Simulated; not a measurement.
# B: a trial structure relaxed, part 2 of 2

Where does this trial cell of B go when cell and atoms are let free?

DFT PBE, scalar-relativistic, plane waves, PAW. The steps go on from the part before.

## 4. Relaxation on the finer mesh

The end of the coarse run is made exact in the group found at a tolerance of 0.06 Å and reduced to its primitive cell.

input.yaml reads:

```yaml
crystal:
  lattice:
    - [-1.7419479214, 1.7419479214, 2.5623824674]
    - [1.7419479214, -1.7419479214, 2.5623824674]
    - [1.7419479214, 1.7419479214, -2.5623824674]
  atoms:
    - { symbol: B, position: [0.875, 0.625, 0.25] }
    - { symbol: B, position: [0.375, 0.625, 0.25] }
    - { symbol: B, position: [0.375, 0.625, 0.75] }
    - { symbol: B, position: [0.375, 0.125, 0.75] }
basis:
  ecutwfc: 420
kpoints:
  mp_grid: { grid: [18, 18, 18] }
hamiltonian:
  xc: pbe
scf:
  occupations: { method: gaussian, width: 0.1 }
output:
  forces: true
  stress: true
  eigenvalues: true
relax:
  adjacent_minimum: "off"
  f_tol: 0.01
  max_steps: 80
  cell: { stress_tol: 0.05 }
```

Run with:

```bash
> dft run input.yaml --threads 1 --pin off --max-ram 2560MiB --backend cpu --events-out ev --progress --plain --runs-dir out
```

Log:

```text
Warning: RAYON_NUM_THREADS=1 ignored (pool sized by the plan → 1); use --threads N
Engine: dft, aarch64-unknown-linux-gnu
Pseudopotentials: kind: paw
Pseudopotential: B, paw, valence charge 3, recommended cutoff 420 eV (normal), B.paw
Functional definition: PBE
  parameter kappa = 0.804
  parameter beta = 0.06672455060314922
  exchange = pbe_x(kappa = kappa, mu = beta*pi^2/3)
  correlation = pbe_c(beta = beta)
Crystal: 4 atoms, lattice volume = 31.101 Å³
Basis set: ecut = 420 eV, 609 PW (Γ), exchange–correlation on 48×48×48 points (8 copies of the dense FFT grid, shifted against one another)
Bands: 10, of which v1, the nominal top of the filled ones, is band 6 counted from 1 (5 counted from 0)
Symmetry: 16 space group operations
Space group: I41/amd (ITA 141), of the structure as read, at distance tolerance 3.1e-5 Å
k-points: 480 of 5832
Non-local potential: B, projectors of the file, l = 0: 2, l = 1: 2, l = 2: 1
PAW form: soft (Blöchl's): semilocal exchange-correlation on the pseudo side does not see the compensation charge
PAW one-centre angular grid: B, 110 points (default); XC on 64 Gauss nodes
Initial density: superposition of atomic densities (neutral atoms: chi_scale 0, normalization atom), corrected by the library's trained network
Initial wavefunctions: pseudopotential atomic-orbital guess
Functional: x = pbe(κ = 0.804, μ = 0.2195149727645171), c = pbe(β = 0.06672455060314922)
SCF iter   1: F=—  HF=-620.794602 eV  |F-HF|=—  |Δ(HF+E_count)|=         —  Δρ=1.04e-2  dr2=3.45e-2  ethr=1.77e-3  ⟨swp⟩=5.4  Hψ=29953  notcnv=0
preconditioner: auto → none  [metal: Δε(μ)=0.032 eV  Ē_g=11.222 eV  σ=0.100 eV  W_gap=0.17  n_scr=8 (ndim 8)  ℏωp=23.1 eV  f_vac=0.000  D(μ)=0.54/eV (n_scr^D=0)  sad-step TF]
SCF iter   2: F=—  HF=-620.785032 eV  |F-HF|=—  |Δ(HF+E_count)|=   9.57e-3  Δρ=6.04e-3  dr2=1.23e-2  ethr=2.88e-4  ⟨swp⟩=1.0  Hψ=8640  notcnv=0
SCF iter   3: F=—  HF=-620.779655 eV  |F-HF|=—  |Δ(HF+E_count)|=   5.38e-3  Δρ=2.63e-4  dr2=1.35e-5  ethr=1.02e-4  ⟨swp⟩=2.1  Hψ=7446  notcnv=0  defer=1
SCF iter   4: F=—  HF=-620.779676 eV  |F-HF|=—  |Δ(HF+E_count)|=   2.05e-5  Δρ=1.06e-5  dr2=1.86e-8  ethr=1.12e-7  ⟨swp⟩=2.2  Hψ=6983  notcnv=0  defer=1
iter 5 did not close the SCF: its close was put off for the readings that it lacked (scf_convergence_deferred on its scf_iter line)
SCF iter   5: F=-620.779676 eV  HF=-620.779676 eV  |F-HF|=8.64e-11  |Δ(HF+E_count)|=   2.20e-8  Δρ=1.66e-6  dr2=5.95e-10  ethr=1.55e-10  ⟨swp⟩=2.1  Hψ=7665  notcnv=0  defer=1
SCF iter   6: F=-620.779676 eV  HF=-620.779676 eV  |F-HF|=1.67e-11  |Δ(HF+E_count)|=  1.56e-11  Δρ=2.12e-7  dr2=7.01e-12  ethr=4.96e-12  ⟨swp⟩=1.9  Hψ=17796  notcnv=0
SCF 1 converged in 6 iterations: F = -620.779676 eV  dr2 = 7.01e-12
relax step   1: F+E_penalty+E_count = -620.77967584 eV  Δ(F+E_penalty+E_count) = +0.000e0 eV  max|allowed force component| = 3.747e-30 eV/Å  Δτ_max = 0.0000 Å  P = +0.151 GPa  Ω = 31.101 Å³  (6 SCF iters, dr2 threshold 1.00e-7 eV, accepted)
Crystal: 4 atoms, lattice volume = 31.113 Å³
Initial density: handed on by an earlier stage of this run
Initial wavefunctions: those handed on with the density
iter 1 solved again at ethr=3.96e-7 eV; its pass at ethr=3.10e-3 eV (dr2=4.76e-5 eV) is discarded
SCF iter   1: F=—  HF=-620.780382 eV  |F-HF|=—  |Δ(HF+E_count)|=         —  Δρ=5.36e-4  dr2=5.20e-5  ethr=3.96e-7  ⟨swp⟩=2.4  Hψ=38614  notcnv=0
preconditioner: auto → none  [metal: Δε(μ)=0.016 eV  Ē_g=11.234 eV  σ=0.100 eV  W_gap=0.09  n_scr=8 (ndim 8)  ℏωp=23.1 eV  f_vac=0.000  D(μ)=0.53/eV (n_scr^D=0)]
SCF iter   2: F=—  HF=-620.780382 eV  |F-HF|=—  |Δ(HF+E_count)|=   3.19e-7  Δρ=2.30e-4  dr2=9.23e-6  ethr=3.96e-7  ⟨swp⟩=1.0  Hψ=4800  notcnv=0
SCF iter   3: F=-620.780379 eV  HF=-620.780379 eV  |F-HF|=4.11e-9  |Δ(HF+E_count)|=   2.50e-6  Δρ=7.23e-6  dr2=5.95e-9  ethr=3.33e-9  ⟨swp⟩=4.2  Hψ=24310  notcnv=0
SCF 2 converged in 3 iterations: F = -620.780379 eV  dr2 = 5.95e-9
relax step   2: F+E_penalty+E_count = -620.78037949 eV  Δ(F+E_penalty+E_count) = -7.036e-4 eV  max|allowed force component| = 3.106e-30 eV/Å  Δτ_max = 0.0000 Å  P = +0.066 GPa  Ω = 31.113 Å³  energy of the carried Pulay correction = -3.645e-5 eV  (3 SCF iters, dr2 threshold 4.00e-7 eV, accepted)
Crystal: 4 atoms, lattice volume = 30.835 Å³
iter 1 solved again at ethr=2.61e-5 eV; its pass at ethr=3.10e-3 eV (dr2=3.13e-3 eV) is discarded
SCF iter   1: F=—  HF=-620.783167 eV  |F-HF|=—  |Δ(HF+E_count)|=         —  Δρ=3.99e-3  dr2=3.18e-3  ethr=2.61e-5  ⟨swp⟩=1.6  Hψ=39537  notcnv=0
preconditioner: auto → none  [metal: Δε(μ)=0.016 eV  Ē_g=11.308 eV  σ=0.100 eV  W_gap=0.09  n_scr=8 (ndim 8)  ℏωp=23.2 eV  f_vac=0.000  D(μ)=0.61/eV (n_scr^D=0)]
SCF iter   2: F=—  HF=-620.782333 eV  |F-HF|=—  |Δ(HF+E_count)|=   8.34e-4  Δρ=1.68e-3  dr2=5.08e-4  ethr=2.61e-5  ⟨swp⟩=1.0  Hψ=4802  notcnv=0
SCF iter   3: F=—  HF=-620.782188 eV  |F-HF|=—  |Δ(HF+E_count)|=   1.45e-4  Δρ=9.99e-5  dr2=1.99e-6  ethr=4.23e-6  ⟨swp⟩=1.2  Hψ=5113  notcnv=0
SCF iter   4: F=—  HF=-620.782199 eV  |F-HF|=—  |Δ(HF+E_count)|=   1.15e-5  Δρ=2.45e-5  dr2=8.20e-8  ethr=3.33e-9  ⟨swp⟩=6.8  Hψ=28880  notcnv=0
SCF iter   5: F=-620.782199 eV  HF=-620.782199 eV  |F-HF|=1.75e-10  |Δ(HF+E_count)|=   5.95e-8  Δρ=1.69e-6  dr2=4.17e-10  ethr=6.84e-10  ⟨swp⟩=2.0  Hψ=16481  notcnv=0
SCF 3 converged in 5 iterations: F = -620.782199 eV  dr2 = 4.17e-10
relax step   3: F+E_penalty+E_count = -620.78219935 eV  Δ(F+E_penalty+E_count) = -1.820e-3 eV  max|allowed force component| = 2.860e-30 eV/Å  Δτ_max = 0.0000 Å  P = +1.833 GPa  Ω = 30.835 Å³  energy of the carried Pulay correction = +5.174e-4 eV  (5 SCF iters, dr2 threshold 4.00e-7 eV, accepted)
Crystal: 4 atoms, lattice volume = 31.209 Å³
iter 1 solved again at ethr=1.85e-5 eV; its pass at ethr=3.10e-3 eV (dr2=2.22e-3 eV) is discarded
SCF iter   1: F=—  HF=-620.783499 eV  |F-HF|=—  |Δ(HF+E_count)|=         —  Δρ=2.84e-3  dr2=2.25e-3  ethr=1.85e-5  ⟨swp⟩=2.6  Hψ=39004  notcnv=0
preconditioner: auto → none  [metal: Δε(μ)=0.021 eV  Ē_g=11.210 eV  σ=0.100 eV  W_gap=0.12  n_scr=8 (ndim 8)  ℏωp=23.0 eV  f_vac=0.000  D(μ)=0.61/eV (n_scr^D=0)]
SCF iter   2: F=—  HF=-620.782793 eV  |F-HF|=—  |Δ(HF+E_count)|=   7.06e-4  Δρ=1.13e-3  dr2=2.91e-4  ethr=1.85e-5  ⟨swp⟩=2.0  Hψ=7607  notcnv=0
SCF iter   3: F=—  HF=-620.782726 eV  |F-HF|=—  |Δ(HF+E_count)|=   6.76e-5  Δρ=1.11e-4  dr2=1.86e-6  ethr=2.42e-6  ⟨swp⟩=2.0  Hψ=7682  notcnv=0
SCF iter   4: F=-620.782726 eV  HF=-620.782726 eV  |F-HF|=2.17e-8  |Δ(HF+E_count)|=   3.66e-7  Δρ=1.14e-5  dr2=2.02e-8  ethr=3.33e-9  ⟨swp⟩=6.4  Hψ=28280  notcnv=0
SCF 4 converged in 4 iterations: F = -620.782726 eV  dr2 = 2.02e-8
relax step   4: F+E_penalty+E_count = -620.78272601 eV  Δ(F+E_penalty+E_count) = -5.267e-4 eV  max|allowed force component| = 1.159e-30 eV/Å  Δτ_max = 0.0000 Å  P = -0.653 GPa  Ω = 31.209 Å³  energy of the carried Pulay correction = -3.744e-4 eV  (4 SCF iters, dr2 threshold 4.00e-7 eV, accepted)
Crystal: 4 atoms, lattice volume = 31.108 Å³
iter 1 solved again at ethr=2.00e-6 eV; its pass at ethr=3.10e-3 eV (dr2=2.40e-4 eV) is discarded
SCF iter   1: F=—  HF=-620.783381 eV  |F-HF|=—  |Δ(HF+E_count)|=         —  Δρ=1.05e-3  dr2=2.53e-4  ethr=2.00e-6  ⟨swp⟩=2.7  Hψ=38395  notcnv=0
preconditioner: auto → none  [metal: Δε(μ)=0.014 eV  Ē_g=11.238 eV  σ=0.100 eV  W_gap=0.08  n_scr=8 (ndim 8)  ℏωp=23.1 eV  f_vac=0.000  D(μ)=0.61/eV (n_scr^D=0)]
SCF iter   2: F=—  HF=-620.783321 eV  |F-HF|=—  |Δ(HF+E_count)|=   6.00e-5  Δρ=4.33e-4  dr2=3.73e-5  ethr=2.00e-6  ⟨swp⟩=1.3  Hψ=5545  notcnv=0
SCF iter   3: F=-620.783310 eV  HF=-620.783310 eV  |F-HF|=3.34e-8  |Δ(HF+E_count)|=   1.05e-5  Δρ=3.09e-5  dr2=1.40e-7  ethr=3.33e-9  ⟨swp⟩=4.5  Hψ=29150  notcnv=0
SCF 5 converged in 3 iterations: F = -620.783310 eV  dr2 = 1.40e-7
relax step   5: F+E_penalty+E_count = -620.78331033 eV  Δ(F+E_penalty+E_count) = -5.843e-4 eV  max|allowed force component| = 2.712e-30 eV/Å  Δτ_max = 0.0000 Å  P = +0.008 GPa  Ω = 31.108 Å³  energy of the carried Pulay correction = -1.272e-4 eV  (3 SCF iters, dr2 threshold 4.00e-7 eV, accepted)
Initial wavefunctions: pseudopotential atomic-orbital guess (no wavefunctions were taken with the density)
iter 1 solved again at ethr=7.42e-8 eV; its pass at ethr=3.10e-3 eV (dr2=8.90e-6 eV) is discarded
SCF iter   1: F=—  HF=-620.783710 eV  |F-HF|=—  |Δ(HF+E_count)|=         —  Δρ=9.96e-5  dr2=4.21e-7  ethr=7.42e-8  ⟨swp⟩=3.2  Hψ=44159  notcnv=0
preconditioner: auto → none  [metal: Δε(μ)=0.014 eV  Ē_g=11.237 eV  σ=0.100 eV  W_gap=0.08  n_scr=8 (ndim 8)  ℏωp=23.1 eV  f_vac=0.000  D(μ)=0.61/eV (n_scr^D=0)]
SCF iter   2: F=—  HF=-620.783725 eV  |F-HF|=—  |Δ(HF+E_count)|=   1.47e-5  Δρ=5.08e-5  dr2=1.07e-7  ethr=3.50e-9  ⟨swp⟩=2.3  Hψ=7088  notcnv=0
SCF iter   3: F=—  HF=-620.783726 eV  |F-HF|=—  |Δ(HF+E_count)|=   6.77e-7  Δρ=8.91e-7  dr2=6.85e-11  ethr=8.94e-10  ⟨swp⟩=2.0  Hψ=7674  notcnv=0
SCF iter   4: F=-620.783726 eV  HF=-620.783726 eV  |F-HF|=2.39e-12  |Δ(HF+E_count)|=  1.48e-10  Δρ=7.43e-8  dr2=7.30e-13  ethr=1.00e-12  ⟨swp⟩=5.3  Hψ=19880  notcnv=0
SCF 6 converged in 4 iterations: F = -620.783726 eV  dr2 = 7.30e-13
relax step   6: F+E_penalty+E_count = -620.78372558 eV  Δ(F+E_penalty+E_count) = -4.153e-4 eV  max|allowed force component| = 2.662e-30 eV/Å  Δτ_max = 0.0000 Å  P = +0.018 GPa  Ω = 31.108 Å³  stress off target by 3.77e-2 GPa  SCF on the basis re-selected at this cell (its energy is not comparable with the rows above)  (4 SCF iters)
basis re-selected at this cell: Δ(F+E_penalty+E_count) = -4.153e-4 eV, ΔP = +0.011 GPa vs the last step (what re-selecting the basis moved, of the pressure what is left beyond the Pulay correction that the steps carried, after the strain that the cell walked since its last selection, with what the two solves' SCF thresholds leave and, on support functions, any second-order correction that the steps lacked; it is no measure of the basis error at this ecutwfc). This SCF's stress stands 3.77e-2 GPa from its target on what of the cell is left free (relax.cell.stress_tol is 5.00e-2 GPa) and its largest allowed force component is 2.66e-30 eV/Å (relax.f_tol is 1.00e-2 eV/Å): within both
SCF converged after 4 iterations
Free energy (F): -620.783726 eV
Harris-Foulkes:  -620.783726 eV  (|F-HF|=2.39e-12)
Internal energy: -620.780651 eV  (E = F + TS)
E sigma→0 (E₀):  -620.782188 eV
Entropy (-TS):   -0.003075 eV (-0.769 meV/atom)
Fermi energy:    8.176007 eV
--- Per-component energies (eV) ---
  E_band       = 19.627142
  E_kinetic    = 196.096284
  E_local      = -123.339746  (includes V_loc(G=0)·N_el)
  E_nonlocal   = 45.662159
  E_hartree    = 31.702731
  E_xc         = -127.759668
  E_vxc        = -151.551409  (∫ρ·V_xc dr)
  E_paw        = -314.377853  (= ΣΔE_a)
  E_vpaw       = -10.645597  (= ΣTr[D̂ρ^β])
  E_aug_tail   = -0.000010  (compensation charges beyond the density's cutoff)
  E_ewald      = -328.764549
  E_smearing   = -0.003075  (= −TS)
  E_closure    = 0.000000  (closes the sum)
  Σ components = -620.783726   (vs F -620.783726, Δ=0.00e0)
--- Forces (eV/Å), atoms counted from 1 ---
  atom   1  B      0.00000000    -0.00000000     0.00000000
  atom   2  B      0.00000000     0.00000000     0.00000000
  atom   3  B      0.00000000     0.00000000     0.00000000
  atom   4  B      0.00000000     0.00000000     0.00000000
  max |Σ_I F_I| component: 1.70e-29 eV/Å
--- Stress (GPa, compression-positive) ---
        0.037716      -0.000000       0.000000
       -0.000000       0.037716       0.000000
        0.000000       0.000000      -0.020199
  P = ⅓ Tr σ = 0.0184 GPa (0.184 kbar)
--- Band table (eV; the first three rows and the last of 480) ---
  k-point 0: bands = ["-7.1952", "-0.8789", "5.0109", "5.0193", "5.0193", "9.7016", "9.7468", "11.0610", "11.0808", "11.0808"]
  k-point 1: bands = ["-7.1454", "-0.9152", "4.9252", "4.9333", "4.9361", "9.3712", "9.7803", "11.1891", "11.2087", "11.3421"]
  k-point 2: bands = ["-6.9969", "-1.0228", "4.6960", "4.7030", "4.7102", "8.6027", "9.9792", "11.5384", "11.5580", "11.8347"]
  k-point 479: bands = ["-3.7540", "-3.7540", "3.1213", "3.1213", "3.4439", "3.4439", "14.1656", "14.1656", "14.9987", "14.9987"]
--- Relaxed structure (5 steps of the walk, 5 accepted, 1 SCFs on fresh bases) ---
  F+E_penalty+E_count = -620.78372558 eV   max|allowed force component| = 2.662e-30 eV/Å   (the final SCF, on the basis selected at the relaxed cell)
  cell:  # Å, volume = 31.1078 Å³
    - [-1.7640729023420592, 1.7640729023420592, 2.499055685782768]
    - [1.7640729023420592, -1.7640729023420592, 2.499055685782768]
    - [1.7640729023420592, 1.7640729023420592, -2.499055685782768]
  atoms:
    - { symbol: B, position: [0.875, 0.6249999999999999, 0.25] }
    - { symbol: B, position: [0.37500000000000006, 0.625, 0.25] }
    - { symbol: B, position: [0.37500000000000006, 0.625, 0.75] }
    - { symbol: B, position: [0.3750000000000001, 0.125, 0.7500000000000001] }
```

Wall time 43 s (1 thread of Arm Neoverse V2, shared host); peak memory 0.44 GiB.

The steps of the relaxation:

| step | E - E(step 1) (eV/cell) | largest force component (eV/Å) | pressure (GPa) | volume (Å³) |
| --- | --- | --- | --- | --- |
| 1 | 0.0000 | 0.0000 | 0.15 | 31.10 |
| 2 | -0.0007 | 0.0000 | 0.07 | 31.11 |
| 3 | -0.0025 | 0.0000 | 1.83 | 30.84 |
| 4 | -0.0031 | 0.0000 | -0.65 | 31.21 |
| 5 | -0.0036 | 0.0000 | 0.01 | 31.11 |
| 6 | -0.0041 | 0.0000 | 0.02 | 31.11 |

Step 1 is the start. Step 6 repeats the geometry before it on a plane-wave basis chosen anew for that cell, so its energy need not be comparable with the rows above.

Lengths and angles in the start's conventional setting:

|  | before | after | change |
| --- | --- | --- | --- |
| a (Å) | 3.484 | 3.528 | +1.3 % |
| b (Å) | 3.484 | 3.528 | +1.3 % |
| c (Å) | 5.125 | 4.998 | -2.5 % |
| volume (Å³/atom) | 7.78 | 7.78 | 0.0 % |
| shortest distance (Å) | 1.742 | 1.764 | +1.3 % |
| space group (0.01 Å) | I4_1/amd | Fd-3m | changed |

Forces and stress were held to the start's 16 operations: a distortion of lower symmetry was not tested.

## 5. The same system, input altered

input.yaml reads:

```yaml
crystal:
  lattice:
    - [-1.7640729023, 1.7640729023, 2.4990556858]
    - [1.7640729023, -1.7640729023, 2.4990556858]
    - [1.7640729023, 1.7640729023, -2.4990556858]
  atoms:
    - { symbol: B, position: [0.875, 0.625, 0.25] }
    - { symbol: B, position: [0.375, 0.625, 0.25] }
    - { symbol: B, position: [0.375, 0.625, 0.75] }
    - { symbol: B, position: [0.375, 0.125, 0.75] }
basis:
  ecutwfc: 420
kpoints:
  mp_grid: { grid: [18, 18, 18] }
hamiltonian:
  xc: pbe
scf:
  occupations: { method: fermi_dirac, width: 0.3 }
  n_extra_bands: 0
  max_iter: 50
output:
  forces: true
  eigenvalues: true
  stress: true
```

Run with:

```bash
> dft run input.yaml --threads 1 --pin off --max-ram 2560MiB --backend cpu --events-out ev --progress --plain --runs-dir out
```

Log:

```text
Error: inconsistent input (scf.n_extra_bands, scf.occupations.method): n_bands = 6 leaves no empty band above the 6 bands per channel that the deck's 12 electrons occupy, and the occupations search for the Fermi level (a smearing at a finite width, or tetrahedra): a level found among occupied bands alone can fill a metal as an insulator; raise scf.n_extra_bands until at least 7 bands are solved (omitted, it auto-derives to 11) (see scf.n_extra_bands in the input reference)
```

Wall time 0.03 s (1 thread of Arm Neoverse V2, shared host); peak memory 0.062 GiB.

## 6. Why it ended so

The program refused the input before any cycle. Its message: «inconsistent input (scf.n_extra_bands, scf.occupations.method): n_bands = 6 leaves no empty band above the 6 bands per channel that the deck's 12 electrons occupy ...»

In the input, scf.occupations.method is fermi_dirac; scf.occupations.width is 0.3; scf.n_extra_bands is 0. There are no spare bands for the search of the Fermi level.


## 7. Summary of results

This closing draws on all 2 parts. Changes of volume or cell count from the first structure of part 1.

| quantity | value |
| --- | --- |
| symmetry at the end (tolerance 0.05 Å) | space group Fd-3m (No. 227) |
| conventional cell | a = 4.992 Å, b = 4.992 Å, c = 4.992 Å, α = 90.00°, β = 90.00°, γ = 90.00° |
| volume | 7.78 Å³/atom |
| energy over the standard state | +0.72 eV/atom |
| gap on the mesh | none (metal) |

What this shows: The symmetry goes from space group I4_1/amd (No. 141) to space group Fd-3m (No. 227) (read at 0.05 Å; 0.001 Å gives I4_1/amd (No. 141)), and the volume per atom grows by 27.2 % from the first guess. It lies above the element's standard state, so it is metastable at best. No finished test with a distortion of lower symmetry is shown, so the end may be a saddle point.
